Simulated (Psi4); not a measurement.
**UBHLYP/def2-TZVP run of GaNH3 (SMILES [NH2][GaH])**

What is the vertical doublet–quartet gap of GaNH3 at UBHLYP/def2-TZVP? 

The calculation is run with Psi4 1.11.

### 1 Starting point

GaNH3 has 5 atoms, charge 0, and is taken as a doublet. As SMILES, `[NH2][GaH]`. The coordinates come from a PBE0-D4/def2-TZVP relaxation. This is one conformer, not always the lowest.

Bond lengths: N1–Ga2 1.825 Å, N1–H3 1.008 Å, N1–H4 1.006 Å, Ga2–H5 1.594 Å. Angles: N1–Ga2–H5 116.9°, Ga2–N1–H3 123.8°, Ga2–N1–H4 124.3°, H3–N1–H4 111.9°.

### 2 The energy at UBHLYP/def2-TZVP

Contents of job.py:

```python
import psi4

psi4.set_memory('2200 MB')
psi4.set_num_threads(1)
psi4.set_output_file('run.log', False)

molecule = psi4.geometry("""
0 2
N     -0.211900    -0.684000     0.064700
Ga     0.815500     0.782900     0.417000
H     -0.946800    -0.701300    -0.625100
H     -0.115200    -1.569300     0.532000
H      0.508200     2.097900    -0.430100
symmetry c1
""")

psi4.set_options({
    'basis': 'def2-TZVP',
    'reference': 'uks',
    'puream': True,
    'e_convergence': 1e-09,
    'd_convergence': 1e-08,
    'scf_type': 'pk',
    'dft_radial_points': 99,
    'dft_spherical_points': 590,
    'maxiter': 100,
})

E, wfn = psi4.energy("bhhlyp", molecule=molecule, return_wfn=True)
psi4.oeprop(wfn, "MULLIKEN_CHARGES", "LOWDIN_CHARGES", "QUADRUPOLE", title="BHHLYP")
print(f'bhhlyp energy: {E:.10f} Eh')
```

The run is started by

```console
python job.py
```

run.log:

```text
[...]
  Running in c1 symmetry.
[...]
  Nuclear repulsion =   95.419926874908640
[...]
  Multiplicity = 2
[...]
  Nalpha       = 21
  Nbeta        = 20
[...]
    Number of basis functions: 97
[...]
   @UKS iter   1: -1979.48864995994154   -2.08223e+00   3.25918e-02 ADIIS/DIIS
[...]
   @UKS iter  14: -1981.34435818232805   -9.54969e-12   3.24453e-09 DIIS
[...]
   @S^2 Observed:                7.543431804E-01
[...]
  @UKS Final Energy: -1981.34435818232805
   => Energetics <=
    Nuclear Repulsion Energy =             95.4199268749086400
    One-Electron Energy =               -2951.2215912193796612
    Two-Electron Energy =                 916.9563565604761379
    DFT Exchange-Correlation Energy =     -42.4990503983332104
    Empirical Dispersion Energy =           0.0000000000000000
    VV10 Nonlocal Energy =                  0.0000000000000000
    Total Energy =                      -1981.3443581823280510
[...]
 Multipole Moments:
 ------------------------------------------------------------------------------------
     Multipole            Electronic (a.u.)      Nuclear  (a.u.)        Total (a.u.)
 ------------------------------------------------------------------------------------
 L = 1.  Multiply by 2.5417464519 to convert [e a0] to [Debye]
 Dipole X            :          3.4416118           -3.5661113           -0.1244995
 Dipole Y            :          3.0404762           -3.3622894           -0.3218132
 Dipole Z            :          1.9723011           -1.9542468            0.0180543
 Magnitude           :                                                    0.3455284
 L = 2.  Multiply by 1.3450342976 to convert [e a0^2] to [Debye ang]
 Quadrupole XX       :        -49.4426639           32.1696458          -17.2730182
 Quadrupole XY       :        -41.8429255           42.3274028            0.4844773
[...]
  Mulliken Charges: (a.u.)
   Center  Symbol    Alpha    Beta     Spin     Total
       1     N     3.84244  3.82172  0.02072 -0.66416
       2    GA    15.74347 14.97014  0.77333  0.28639
       3     H     0.39336  0.37274  0.02062  0.23390
       4     H     0.37939  0.38416 -0.00477  0.23645
       5     H     0.64133  0.45124  0.19009 -0.09257
   Total alpha = 21.00000, Total beta = 20.00000, Total charge = -0.00000
  Lowdin Charges: (a.u.)
   Center  Symbol    Alpha    Beta     Spin     Total
       1     N     3.69853  3.65352  0.04501 -0.35205
[...]
```

The script printed:

```text
bhhlyp energy: -1981.3443581823 Eh
```

It took 23 s on 1 thread of Intel Xeon Platinum 8259CL at 2.50GHz (Skylake/Cascade Lake), shared host; peak memory 1.1 GiB.

### 3 The quartet at the same level

Contents of gah3n.inp:

```
memory 2.2 GB

molecule {
  0 4
  N     -0.211900    -0.684000     0.064700
  Ga     0.815500     0.782900     0.417000
  H     -0.946800    -0.701300    -0.625100
  H     -0.115200    -1.569300     0.532000
  H      0.508200     2.097900    -0.430100
  symmetry c1
}

set basis def2-TZVP
set reference uks
set puream true
set e_convergence 1e-09
set d_convergence 1e-08
set scf_type pk
set dft_radial_points 99
set dft_spherical_points 590
set maxiter 100

energy_value, wavefunction = energy("bhhlyp", return_wfn=True)
print_variables()
```

The run is started by

```console
psi4 -i gah3n.inp -o gah3n.out -n 1
```

gah3n.out:

```text
[...]
  Running in c1 symmetry.
[...]
  Nuclear repulsion =   95.419926874908640
[...]
  Multiplicity = 4
[...]
  Nalpha       = 22
  Nbeta        = 19
[...]
    Number of basis functions: 97
[...]
   @UKS iter   1: -1979.16195902860977   -1.75554e+00   3.34080e-02 DIIS/ADIIS
[...]
   @UKS iter  14: -1981.17682803420234   -5.91172e-12   3.98942e-09 DIIS
[...]
   @S^2 Observed:                3.756655032E+00
[...]
    Orbital Energies [Eh]
    ---------------------
    Alpha Occupied:
       1A   -374.910217     2A    -46.735402     3A    -41.326411
       4A    -41.325863     5A    -41.324381     6A    -14.944389
       7A     -5.805727     8A     -4.017486     9A     -4.016127
      10A     -4.013297    11A     -1.120213    12A     -0.943081
      13A     -0.940121    14A     -0.939313    15A     -0.936794
      16A     -0.934745    17A     -0.688430    18A     -0.616274
      19A     -0.534124    20A     -0.405073    21A     -0.229966
      22A     -0.129733
    Alpha Virtual:
      23A      0.003234    24A      0.070927    25A      0.099963
[...]
  @UKS Final Energy: -1981.17682803420234
   => Energetics <=
    Nuclear Repulsion Energy =             95.4199268749086400
    One-Electron Energy =               -2950.6070544491931287
    Two-Electron Energy =                 916.4761353287397014
    DFT Exchange-Correlation Energy =     -42.4658357886573370
    Empirical Dispersion Energy =           0.0000000000000000
    VV10 Nonlocal Energy =                  0.0000000000000000
    Total Energy =                      -1981.1768280342023445
[...]
 Multipole Moments:
 ------------------------------------------------------------------------------------
     Multipole            Electronic (a.u.)      Nuclear  (a.u.)        Total (a.u.)
 ------------------------------------------------------------------------------------
 L = 1.  Multiply by 2.5417464519 to convert [e a0] to [Debye]
 Dipole X            :          2.2159361           -3.5661113           -1.3501752
 Dipole Y            :          1.3269948           -3.3622894           -2.0352946
 Dipole Z            :          1.5368354           -1.9542468           -0.4174114
 Magnitude           :                                                    2.4778276
[...]
```

It took 23 s on 1 thread of Intel Xeon Platinum 8259CL at 2.50GHz (Skylake/Cascade Lake), shared host; peak memory 1.1 GiB.

### 4 What came out

At UBHLYP/def2-TZVP:

| quantity | value |
| --- | --- |
| doublet: total energy | -1981.34436 Eh |
| doublet: dipole moment | 0.88 D |
| doublet: HOMO energy (highest over α and β) | -6.50 eV |
| doublet: LUMO energy (lowest over α and β) | -1.59 eV |
| doublet: ⟨S²⟩ | 0.754 |
| quartet: total energy | -1981.17683 Eh |
| quartet: dipole moment | 6.30 D |
| quartet: HOMO energy (highest over α and β) | -3.53 eV |
| quartet: ⟨S²⟩ | 3.757 |
| vertical energy of the quartet above the doublet | 4.559 eV |

**Reading.** At this shape the quartet lies 4.56 eV (440 kJ/mol) above the doublet.
